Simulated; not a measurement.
# Be3C: one candidate of a structure search, part 3 of 3

The task: take a trial cell of Be3C to zero force and stress.

DFT PBE, scalar-relativistic, plane waves, PAW. The steps go on from the part before.

### Step 6. Relaxation on the finer mesh

The end of the coarse run is made exact in the group found at a tolerance of 0.06 Å and reduced to its primitive cell.

input.yaml reads:

```yaml
crystal:
  lattice:
    - [0.0, 2.083269637, 4.8705399674]
    - [1.7136558548, 0.0, 4.8705399674]
    - [1.7136558548, 2.083269637, 0.0]
  atoms:
    - { symbol: Be, position: [0.1758728705, 0.1758728705, 0.8241271295] }
    - { symbol: Be, position: [0.8241271295, 0.8241271295, 0.1758728705] }
    - { symbol: Be, position: [0.5, 0.5, 0.5] }
    - { symbol: C, position: [0.0, 0.0, 0.0] }
basis:
  ecutwfc: 420
kpoints:
  mp_grid: { grid: [18, 18, 18] }
hamiltonian:
  xc: pbe
scf:
  occupations: { method: gaussian, width: 0.1 }
output:
  forces: true
  stress: true
  eigenvalues: true
  write_density: true
  write_potential: true
  elf: true
  volumetric_format: npy
relax:
  adjacent_minimum: "off"
  f_tol: 0.01
  max_steps: 80
  cell: { stress_tol: 0.05 }
```

Run with:

```bash
dft run input.yaml --threads 1 --pin off --max-ram 2560MiB --backend cpu --events-out ev --progress --plain --runs-dir out
```

The program printed:

```text
Warning: RAYON_NUM_THREADS=1 ignored (pool sized by the plan → 1); use --threads N
Engine: dft, x86_64-unknown-linux-gnu
Pseudopotentials: kind: paw
Pseudopotential: Be, paw, valence charge 2, recommended cutoff 420 eV (normal), Be.paw
Pseudopotential: C, paw, valence charge 4, recommended cutoff 420 eV (normal), C.paw
Functional definition: PBE
  parameter kappa = 0.804
  parameter beta = 0.06672455060314922
  exchange = pbe_x(kappa = kappa, mu = beta*pi^2/3)
  correlation = pbe_c(beta = beta)
Crystal: 4 atoms, lattice volume = 34.776 Å³
Basis set: ecut = 420 eV, 691 PW (Γ), exchange–correlation on 72×72×40 points (8 copies of the dense FFT grid, shifted against one another)
Bands: 9, of which v1, the nominal top of the filled ones, is band 5 counted from 1 (4 counted from 0)
Symmetry: 8 space group operations
Space group: Fmmm (ITA 69), of the structure as read, at distance tolerance 3.3e-5 Å
k-points: 865 of 5832
Non-local potential: Be, projectors of the file, l = 0: 2, l = 1: 2, l = 2: 1
Non-local potential: C, projectors of the file, l = 0: 2, l = 1: 2, l = 2: 1
PAW form: soft (Blöchl's): semilocal exchange-correlation on the pseudo side does not see the compensation charge
PAW one-centre angular grid: Be, 110 points (default); XC on 64 Gauss nodes
PAW one-centre angular grid: C, 110 points (default); XC on 64 Gauss nodes
Initial density: superposition of atomic densities (neutral atoms: chi_scale 0, normalization atom), corrected by the library's trained network
Initial wavefunctions: pseudopotential atomic-orbital guess
Functional: x = pbe(κ = 0.804, μ = 0.2195149727645171), c = pbe(β = 0.06672455060314922)
SCF iter   1: F=—  HF=-527.452862 eV  |F-HF|=—  |Δ(HF+E_count)|=         —  Δρ=4.83e-3  dr2=1.60e-2  ethr=1.77e-3  ⟨swp⟩=5.1  Hψ=55072  notcnv=0
preconditioner: auto → none  [metal: Δε(μ)=0.003 eV  Ē_g=10.148 eV  σ=0.100 eV  W_gap=0.02  n_scr=2 (ndim 8)  ℏωp=19.9 eV  f_vac=0.000  D(μ)=0.79/eV (n_scr^D=2)  sad-step TF]
SCF iter   2: F=—  HF=-527.451984 eV  |F-HF|=—  |Δ(HF+E_count)|=   8.78e-4  Δρ=3.01e-3  dr2=6.96e-3  ethr=1.60e-4  ⟨swp⟩=1.0  Hψ=14705  notcnv=0
SCF iter   3: F=—  HF=-527.450678 eV  |F-HF|=—  |Δ(HF+E_count)|=   1.31e-3  Δρ=3.38e-4  dr2=3.56e-5  ethr=6.96e-5  ⟨swp⟩=2.0  Hψ=10715  notcnv=0
SCF iter   4: F=—  HF=-527.450586 eV  |F-HF|=—  |Δ(HF+E_count)|=   9.21e-5  Δρ=5.08e-5  dr2=3.46e-6  ethr=3.56e-7  ⟨swp⟩=2.5  Hψ=12006  notcnv=0
iter 5 did not close the SCF: its close was put off for the readings that it lacked (scf_convergence_deferred on its scf_iter line)
SCF iter   5: F=-527.450585 eV  HF=-527.450585 eV  |F-HF|=1.80e-8  |Δ(HF+E_count)|=   7.76e-7  Δρ=1.03e-5  dr2=3.82e-8  ethr=3.46e-8  ⟨swp⟩=1.7  Hψ=9401  notcnv=0
SCF iter   6: F=-527.450585 eV  HF=-527.450585 eV  |F-HF|=6.14e-10  |Δ(HF+E_count)|=   1.14e-9  Δρ=2.01e-6  dr2=1.65e-9  ethr=3.82e-10  ⟨swp⟩=5.6  Hψ=40588  notcnv=0
SCF 1 converged in 6 iterations: F = -527.450585 eV  dr2 = 1.65e-9
relax step   1: F+E_penalty+E_count = -527.45058544 eV  Δ(F+E_penalty+E_count) = +0.000e0 eV  max|allowed force component| = 3.054e-1 eV/Å  Δτ_max = 0.0000 Å  P = -0.248 GPa  Ω = 34.776 Å³  (6 SCF iters, dr2 threshold 1.00e-7 eV, accepted)
Crystal: 4 atoms, lattice volume = 34.362 Å³
Basis set: ecut = 420 eV, 679 PW (Γ), exchange–correlation on 72×72×40 points (8 copies of the dense FFT grid, shifted against one another)
Initial density: handed on by an earlier stage of this run
Initial wavefunctions: those handed on with the density
iter 1 solved again at ethr=3.16e-5 eV; its pass at ethr=3.10e-3 eV (dr2=3.16e-3 eV) is discarded
SCF iter   1: F=—  HF=-527.468368 eV  |F-HF|=—  |Δ(HF+E_count)|=         —  Δρ=2.07e-3  dr2=3.12e-3  ethr=3.16e-5  ⟨swp⟩=1.2  Hψ=63735  notcnv=0
preconditioner: auto → none  [metal: Δε(μ)=0.005 eV  Ē_g=10.233 eV  σ=0.100 eV  W_gap=0.03  n_scr=2 (ndim 8)  ℏωp=20.0 eV  f_vac=0.000  D(μ)=0.81/eV (n_scr^D=2)]
SCF iter   2: F=—  HF=-527.467655 eV  |F-HF|=—  |Δ(HF+E_count)|=   7.13e-4  Δρ=8.90e-4  dr2=2.62e-4  ethr=3.12e-5  ⟨swp⟩=1.6  Hψ=8981  notcnv=0
SCF iter   3: F=—  HF=-527.467513 eV  |F-HF|=—  |Δ(HF+E_count)|=   1.42e-4  Δρ=3.35e-4  dr2=3.21e-5  ethr=2.62e-6  ⟨swp⟩=1.9  Hψ=10579  notcnv=0
iter 4 did not close the SCF: its close was put off for the readings that it lacked (scf_convergence_deferred on its scf_iter line)
SCF iter   4: F=-527.467507 eV  HF=-527.467507 eV  |F-HF|=9.05e-8  |Δ(HF+E_count)|=   6.19e-6  Δρ=3.66e-5  dr2=1.94e-7  ethr=3.21e-7  ⟨swp⟩=1.9  Hψ=11318  notcnv=0
iter 5 did not close the SCF: its close was put off for the readings that it lacked (scf_convergence_deferred on its scf_iter line)
SCF iter   5: F=-527.467507 eV  HF=-527.467507 eV  |F-HF|=1.76e-9  |Δ(HF+E_count)|=   1.02e-7  Δρ=3.85e-6  dr2=4.00e-9  ethr=1.94e-9  ⟨swp⟩=2.1  Hψ=12116  notcnv=0
SCF iter   6: F=-527.467507 eV  HF=-527.467507 eV  |F-HF|=1.07e-10  |Δ(HF+E_count)|=  1.52e-10  Δρ=6.57e-7  dr2=1.98e-10  ethr=4.00e-11  ⟨swp⟩=4.3  Hψ=36604  notcnv=0
SCF 2 converged in 6 iterations: F = -527.467507 eV  dr2 = 1.98e-10
relax step   2: F+E_penalty+E_count = -527.46750663 eV  Δ(F+E_penalty+E_count) = -1.692e-2 eV  max|allowed force component| = 1.956e-1 eV/Å  Δτ_max = 0.0093 Å  P = +0.292 GPa  Ω = 34.362 Å³  energy of the carried Pulay correction = +4.383e-4 eV  (6 SCF iters, dr2 threshold 4.00e-7 eV, accepted)
Crystal: 4 atoms, lattice volume = 33.880 Å³
Basis set: ecut = 420 eV, 671 PW (Γ), exchange–correlation on 72×72×40 points (8 copies of the dense FFT grid, shifted against one another)
iter 1 solved again at ethr=3.03e-4 eV; its pass at ethr=3.10e-3 eV (dr2=3.03e-2 eV) is discarded
SCF iter   1: F=—  HF=-527.490813 eV  |F-HF|=—  |Δ(HF+E_count)|=         —  Δρ=7.54e-3  dr2=2.89e-2  ethr=3.03e-4  ⟨swp⟩=1.0  Hψ=66797  notcnv=0
preconditioner: auto → none  [metal: Δε(μ)=0.008 eV  Ē_g=10.272 eV  σ=0.100 eV  W_gap=0.05  n_scr=2 (ndim 8)  ℏωp=20.2 eV  f_vac=0.000  D(μ)=0.75/eV (n_scr^D=2)]
SCF iter   2: F=—  HF=-527.484393 eV  |F-HF|=—  |Δ(HF+E_count)|=   6.42e-3  Δρ=3.09e-3  dr2=2.86e-3  ethr=2.89e-4  ⟨swp⟩=1.7  Hψ=9421  notcnv=0
SCF iter   3: F=—  HF=-527.483770 eV  |F-HF|=—  |Δ(HF+E_count)|=   6.23e-4  Δρ=1.08e-3  dr2=3.77e-4  ethr=2.86e-5  ⟨swp⟩=1.5  Hψ=9495  notcnv=0
SCF iter   4: F=—  HF=-527.483618 eV  |F-HF|=—  |Δ(HF+E_count)|=   1.52e-4  Δρ=1.24e-4  dr2=1.91e-6  ethr=3.77e-6  ⟨swp⟩=1.9  Hψ=11514  notcnv=0
iter 5 did not close the SCF: its close was put off for the readings that it lacked (scf_convergence_deferred on its scf_iter line)
SCF iter   5: F=-527.483619 eV  HF=-527.483619 eV  |F-HF|=1.11e-7  |Δ(HF+E_count)|=   1.18e-6  Δρ=1.49e-5  dr2=1.33e-7  ethr=1.91e-8  ⟨swp⟩=2.3  Hψ=12041  notcnv=0
SCF iter   6: F=-527.483619 eV  HF=-527.483619 eV  |F-HF|=7.53e-9  |Δ(HF+E_count)|=   2.61e-8  Δρ=3.30e-6  dr2=8.85e-9  ethr=1.33e-9  ⟨swp⟩=5.3  Hψ=39596  notcnv=0
SCF 3 converged in 6 iterations: F = -527.483619 eV  dr2 = 8.85e-9
relax step   3: F+E_penalty+E_count = -527.48361913 eV  Δ(F+E_penalty+E_count) = -1.611e-2 eV  max|allowed force component| = 4.983e-2 eV/Å  Δτ_max = 0.0190 Å  P = -0.296 GPa  Ω = 33.880 Å³  energy of the carried Pulay correction = +9.547e-4 eV  (6 SCF iters, dr2 threshold 4.00e-7 eV, accepted)
[... 12 lines left out ...]
relax step   4: F+E_penalty+E_count = -527.48416205 eV  Δ(F+E_penalty+E_count) = -5.429e-4 eV  max|allowed force component| = 3.389e-3 eV/Å  Δτ_max = 0.0014 Å  P = +0.294 GPa  Ω = 33.787 Å³  energy of the carried Pulay correction = +1.056e-3 eV  (6 SCF iters, dr2 threshold 4.00e-7 eV, accepted)
[... 13 lines left out ...]
relax step   5: F+E_penalty+E_count = -527.48420541 eV  Δ(F+E_penalty+E_count) = -4.336e-5 eV  max|allowed force component| = 4.040e-3 eV/Å  Δτ_max = 0.0011 Å  P = +0.013 GPa  Ω = 33.865 Å³  energy of the carried Pulay correction = +9.713e-4 eV  (6 SCF iters, dr2 threshold 4.00e-7 eV, accepted)
[... 12 lines left out ...]
relax step   6: F+E_penalty+E_count = -527.48394238 eV  Δ(F+E_penalty+E_count) = +2.630e-4 eV  max|allowed force component| = 3.953e-3 eV/Å  Δτ_max = 0.0000 Å  P = -0.005 GPa  Ω = 33.865 Å³  stress off target by 5.66e-2 GPa  SCF on the basis re-selected at this cell (its energy is not comparable with the rows above)  (6 SCF iters)
[... 13 lines left out ...]
relax step   7: F+E_penalty+E_count = -527.48395609 eV  Δ(F+E_penalty+E_count) = -1.371e-5 eV  max|allowed force component| = 2.508e-4 eV/Å  Δτ_max = 0.0004 Å  P = +0.001 GPa  Ω = 33.854 Å³  energy of the carried Pulay correction = +7.743e-6 eV  (6 SCF iters, accepted)
iter 1 solved again at ethr=1.36e-8 eV; its pass at ethr=3.10e-3 eV (dr2=1.36e-6 eV) is discarded
SCF iter   1: F=—  HF=-527.484027 eV  |F-HF|=—  |Δ(HF+E_count)|=         —  Δρ=3.66e-6  dr2=1.51e-9  ethr=1.36e-8  ⟨swp⟩=3.0  Hψ=76223  notcnv=0
SCF iter   2: F=—  HF=-527.483950 eV  |F-HF|=—  |Δ(HF+E_count)|=   7.73e-5  Δρ=2.06e-6  dr2=6.31e-10  ethr=1.51e-11  ⟨swp⟩=3.6  Hψ=16601  notcnv=0
SCF iter   3: F=—  HF=-527.483950 eV  |F-HF|=—  |Δ(HF+E_count)|=  3.01e-10  Δρ=1.43e-6  dr2=2.27e-10  ethr=6.31e-12  ⟨swp⟩=1.0  Hψ=7785  notcnv=0
iter 4 did not close the SCF: its close was put off for the readings that it lacked (scf_convergence_deferred on its scf_iter line)
SCF iter   4: F=-527.483950 eV  HF=-527.483950 eV  |F-HF|=1.53e-11  |Δ(HF+E_count)|=  5.17e-10  Δρ=3.37e-7  dr2=2.39e-11  ethr=2.27e-12  ⟨swp⟩=2.0  Hψ=12105  notcnv=0
iter 5 did not close the SCF: its close was put off for the readings that it lacked (scf_convergence_deferred on its scf_iter line)
SCF iter   5: F=-527.483950 eV  HF=-527.483950 eV  |F-HF|=7.96e-13  |Δ(HF+E_count)|=  2.76e-11  Δρ=6.11e-8  dr2=1.45e-12  ethr=1.00e-12  ⟨swp⟩=1.0  Hψ=7785  notcnv=0
SCF iter   6: F=-527.483950 eV  HF=-527.483950 eV  |F-HF|=2.27e-13  |Δ(HF+E_count)|=  1.14e-13  Δρ=2.43e-8  dr2=1.25e-13  ethr=1.00e-12  ⟨swp⟩=3.0  Hψ=27647  notcnv=0
SCF 8 converged in 6 iterations: F = -527.483950 eV  dr2 = 1.25e-13
relax step   8: F+E_penalty+E_count = -527.48395006 eV  Δ(F+E_penalty+E_count) = +6.030e-6 eV  max|allowed force component| = 2.516e-4 eV/Å  Δτ_max = 0.0000 Å  P = +0.001 GPa  Ω = 33.854 Å³  stress off target by 7.75e-3 GPa  SCF on the basis re-selected at this cell (its energy is not comparable with the rows above)  (6 SCF iters)
basis re-selected at this cell: Δ(F+E_penalty+E_count) = +6.030e-6 eV, ΔP = -0.000 GPa vs the last step (what re-selecting the basis moved, of the pressure what is left beyond the Pulay correction that the steps carried, after the strain that the cell walked since its last selection, with what the two solves' SCF thresholds leave and, on support functions, any second-order correction that the steps lacked; it is no measure of the basis error at this ecutwfc). This SCF's stress stands 7.75e-3 GPa from its target on what of the cell is left free (relax.cell.stress_tol is 5.00e-2 GPa) and its largest allowed force component is 2.52e-4 eV/Å (relax.f_tol is 1.00e-2 eV/Å): within both
SCF converged after 6 iterations
Free energy (F): -527.483950 eV
Harris-Foulkes:  -527.483950 eV  (|F-HF|=2.27e-13)
Internal energy: -527.479628 eV  (E = F + TS)
E sigma→0 (E₀):  -527.481789 eV
Entropy (-TS):   -0.004323 eV (-1.081 meV/atom)
Fermi energy:    7.079042 eV
--- Per-component energies (eV) ---
  E_band       = 16.655190
  E_kinetic    = 148.373039
  E_local      = -145.822430  (includes V_loc(G=0)·N_el)
  E_nonlocal   = 41.461147
  E_hartree    = 51.771500
  E_xc         = -106.244148
  E_vxc        = -120.486002  (∫ρ·V_xc dr)
  E_paw        = -277.494678  (= ΣΔE_a)
  E_vpaw       = -10.413567  (= ΣTr[D̂ρ^β])
  E_aug_tail   = 0.000005  (compensation charges beyond the density's cutoff)
  E_ewald      = -239.524063
  E_smearing   = -0.004323  (= −TS)
  E_closure    = -0.000000  (closes the sum)
  Σ components = -527.483950   (vs F -527.483950, Δ=0.00e0)
--- Forces (eV/Å), atoms counted from 1 ---
  atom   1  Be     0.00000000     0.00000000    -0.00025164
  atom   2  Be    -0.00000000    -0.00000000     0.00025164
  atom   3  Be     0.00000000    -0.00000000     0.00000000
  atom   4  C     -0.00000000     0.00000000     0.00000000
  max |Σ_I F_I| component: 9.47e-30 eV/Å
--- Stress (GPa, compression-positive) ---
        0.007747      -0.000000       0.000000
       -0.000000      -0.004306       0.000000
        0.000000       0.000000      -0.000691
  P = ⅓ Tr σ = 0.0009 GPa (0.009 kbar)
--- Band table (eV; the first three rows and the last of 865) ---
  k-point 0: bands = ["-6.8667", "-0.0428", "0.6955", "5.8586", "8.1099", "13.2289", "13.6961", "15.0958", "15.8896"]
  k-point 1: bands = ["-6.8225", "-0.0408", "0.7951", "5.7764", "7.9763", "12.5970", "13.9921", "14.9489", "15.9730"]
  k-point 2: bands = ["-6.6912", "-0.0065", "1.0606", "5.4646", "7.7380", "11.4662", "14.2003", "14.7531", "16.1610"]
  k-point 864: bands = ["-6.7541", "-1.7827", "3.7673", "5.7831", "8.0175", "9.3280", "14.7501", "16.2186", "16.5594"]
--- Relaxed structure (6 steps of the walk, 6 accepted, 2 SCFs on fresh bases) ---
  F+E_penalty+E_count = -527.48395006 eV   max|allowed force component| = 2.516e-4 eV/Å   (the final SCF, on the basis selected at the relaxed cell)
  cell:  # Å, volume = 33.8542 Å³
    - [5.374458909644536e-32, 1.9905015941377817, 4.877489215221683]
    - [1.7435094448782444, 6.172908954075664e-33, 4.877489215221683]
    - [1.7435094448782444, 1.9905015941377817, 7.947250348264128e-33]
  atoms:
    - { symbol: Be, position: [0.17855442463526391, 0.17855442463526391, 0.8214455753647361] }
    - { symbol: Be, position: [0.8214455753647365, 0.8214455753647365, 0.1785544246352635] }
    - { symbol: Be, position: [0.5000000000000001, 0.5000000000000001, 0.4999999999999999] }
    - { symbol: C, position: [-8.347653800264333e-20, -8.34765380026455e-20, 8.347653800264333e-20] }
```

It took 53 s on 1 thread of AMD EPYC 9R45 (Zen 5), shared host; peak memory 0.69 GiB.

The steps of the relaxation:

```csv
step,E - E(step 1) (eV/cell),largest force component (eV/Å),pressure (GPa),volume (Å³)
1,0.0000,0.3054,-0.25,34.78
2,-0.0169,0.1956,0.29,34.36
3,-0.0330,0.0498,-0.30,33.88
4,-0.0336,0.0034,0.29,33.79
5,-0.0336,0.0040,0.01,33.87
6,-0.0334,0.0040,-0.01,33.87
7,-0.0334,0.0003,0.00,33.85
8,-0.0334,0.0003,0.00,33.85
```

Step 1 is the start. Steps 6, 8 each repeat the geometry before them on a plane-wave basis chosen anew, so the energy can jump there without any move.

Lengths and angles in the start's conventional setting:

|  | before | after | change |
| --- | --- | --- | --- |
| a (Å) | 3.427 | 3.487 | +1.7 % |
| b (Å) | 4.167 | 3.981 | -4.5 % |
| c (Å) | 9.741 | 9.755 | +0.1 % |
| volume (Å³/atom) | 8.69 | 8.46 | -2.6 % |
| shortest distance (Å) | 1.713 | 1.742 | +1.7 % |
| space group (0.01 Å) | Fmmm | Fmmm | same |

The run keeps the 8 symmetry operations of the start, so it could not have lowered the symmetry.

The maps below are laid out on this run's own conventional cell (a, b, c = 3.487, 3.981, 9.755 Å).

Density in a lattice plane of the grid's cell (edges 3.49 and 9.75 Å, at 0.000 of the third edge), which holds Be and C.

Ten even steps from ' ' (0.06 e/Å³) to '@' (1.71 e/Å³):
```
@@**::..  ..::**
--::..      ..::
                
                
................
                
                
    ..::--::..  
  ..::**@@**::..
  ..==@@@@@@==..
  ..::**@@**::..
    ..::--::..  
                
                
................
                
                
--::..      ..::
@@**::..  ..::**
@@@@==..  ..==@@
```
Columns run along the first of these edges and rows up along the second, over one cell in 8 and 20 even steps from the bottom left corner. Atoms in the plane (fractional): Be at (0.00, 0.18), Be at (0.50, 0.68), Be at (0.00, 0.82), Be at (0.50, 0.32), Be at (0.00, 0.50), Be at (0.50, 1.00), C at (0.00, 0.00), C at (0.50, 0.50).

ELF in the same plane.

Ten even steps from ' ' (0.00) to '@' (0.89):
```
%%@@%%--  --%%@@
@@@@**--..--**@@
....----------..
  ..**********..
==**%%**==**%%**
******..  ..****
------......----
..--**@@@@@@**--
  --%%@@%%@@%%--
  --@@**  **@@--
  --%%@@%%@@%%--
..--**@@@@@@**--
------......----
******..  ..****
==**%%**==**%%**
  ..**********..
....----------..
@@@@**--..--**@@
%%@@%%--  --%%@@
  **@@--  --@@**
```
Columns run along the first of these edges and rows up along the second, over one cell in 8 and 20 even steps from the bottom left corner. Atoms in the plane (fractional): Be at (0.00, 0.18), Be at (0.50, 0.68), Be at (0.00, 0.82), Be at (0.50, 0.32), Be at (0.00, 0.50), Be at (0.50, 1.00), C at (0.00, 0.00), C at (0.50, 0.50).

Both are smooth fields of the valence electrons: close to the nuclei they are not physical.

The highest ELF values outside the cores: 0.89 on the C–Be line, 0.8 Å from C; 0.76 between the atoms, 1.4 Å from Be.

### Step 7. Changed: occupations.method fermi_dirac, occupations.width 0.3

Changes to input.yaml since step 6:

```diff
@@ -17,11 +17,7 @@
 scf:
-  occupations: { method: gaussian, width: 0.1 }
+  occupations: { method: fermi_dirac, width: 0.3 }
 output:
   forces: true
+  eigenvalues: true
   stress: true
-  eigenvalues: true
-  write_density: true
-  write_potential: true
-  elf: true
-  volumetric_format: npy
 relax:
```

Run with:

```bash
dft run input.yaml --threads 1 --pin off --max-ram 2560MiB --backend cpu --events-out ev --progress --plain --runs-dir out
```

The program printed, cut to the lines that bear on the results:

```text
Warning: RAYON_NUM_THREADS=1 ignored (pool sized by the plan → 1); use --threads N
[...]
band count auto-derived: 10 (N_el = 10.0; filled up to band 5; 9 by the electrons, moments and atoms)
[...]
[... 4 set-up lines as earlier in the session ...]
[...]
Crystal: 4 atoms, lattice volume = 34.776 Å³
[...]
  cell:  # Å, volume = 33.7489 Å³
    - [-2.2433983062769106e-32, 1.9530819535753075, 4.858052497996948]
    - [1.7784702950140254, 7.556572983841155e-33, 4.858052497996948]
    - [1.7784702950140254, 1.9530819535753075, -2.1837354959849302e-32]
  atoms:
    - { symbol: Be, position: [0.1786686147127257, 0.1786686147127257, 0.8213313852872743] }
    - { symbol: Be, position: [0.8213313852872745, 0.8213313852872745, 0.17866861471272555] }
    - { symbol: Be, position: [0.5, 0.5, 0.5] }
    - { symbol: C, position: [4.38251824513878e-20, 4.382518245138862e-20, -4.38251824513878e-20] }
```

Wall time 61 s (1 thread of AMD EPYC 9R45 (Zen 5), shared host); peak memory 0.69 GiB.

```csv
run,ending,energy change,pressure (GPa),gap (eV),force (eV/Å),cycles,time
step 6,converged,0,0.0,0.00,0.00,-,53 s
variant,converged,+1.3 meV/atom (σ→0),0.0,0.00,0.00,54,61 s
```

Changing the smearing moves the energy by +1.3 meV/atom (σ→0 values), and the final volume goes from 33.85 to 33.75 Å³.

### Step 8. What came out

This closing draws on all 3 parts. Changes of volume or cell count from the first structure of part 1.

```
                              quantity                                                                      value
symmetry at the end (tolerance 0.05 Å)                                                  space group Fmmm (No. 69)
                     conventional cell  a = 3.487 Å, b = 3.981 Å, c = 9.755 Å, α = 90.00°, β = 90.00°, γ = 90.00°
                                volume                                                               8.46 Å³/atom
              energy over the elements                                                              +0.44 eV/atom
                       gap on the mesh                                                               none (metal)
```

The space group Fmmm (No. 69) is kept, and the volume per atom shrinks by 3.5 % from the first guess. With a positive formation energy it can't be a ground state. No finished test with a distortion of lower symmetry is shown, so the end may be a saddle point. Other magnetic orders were not searched.
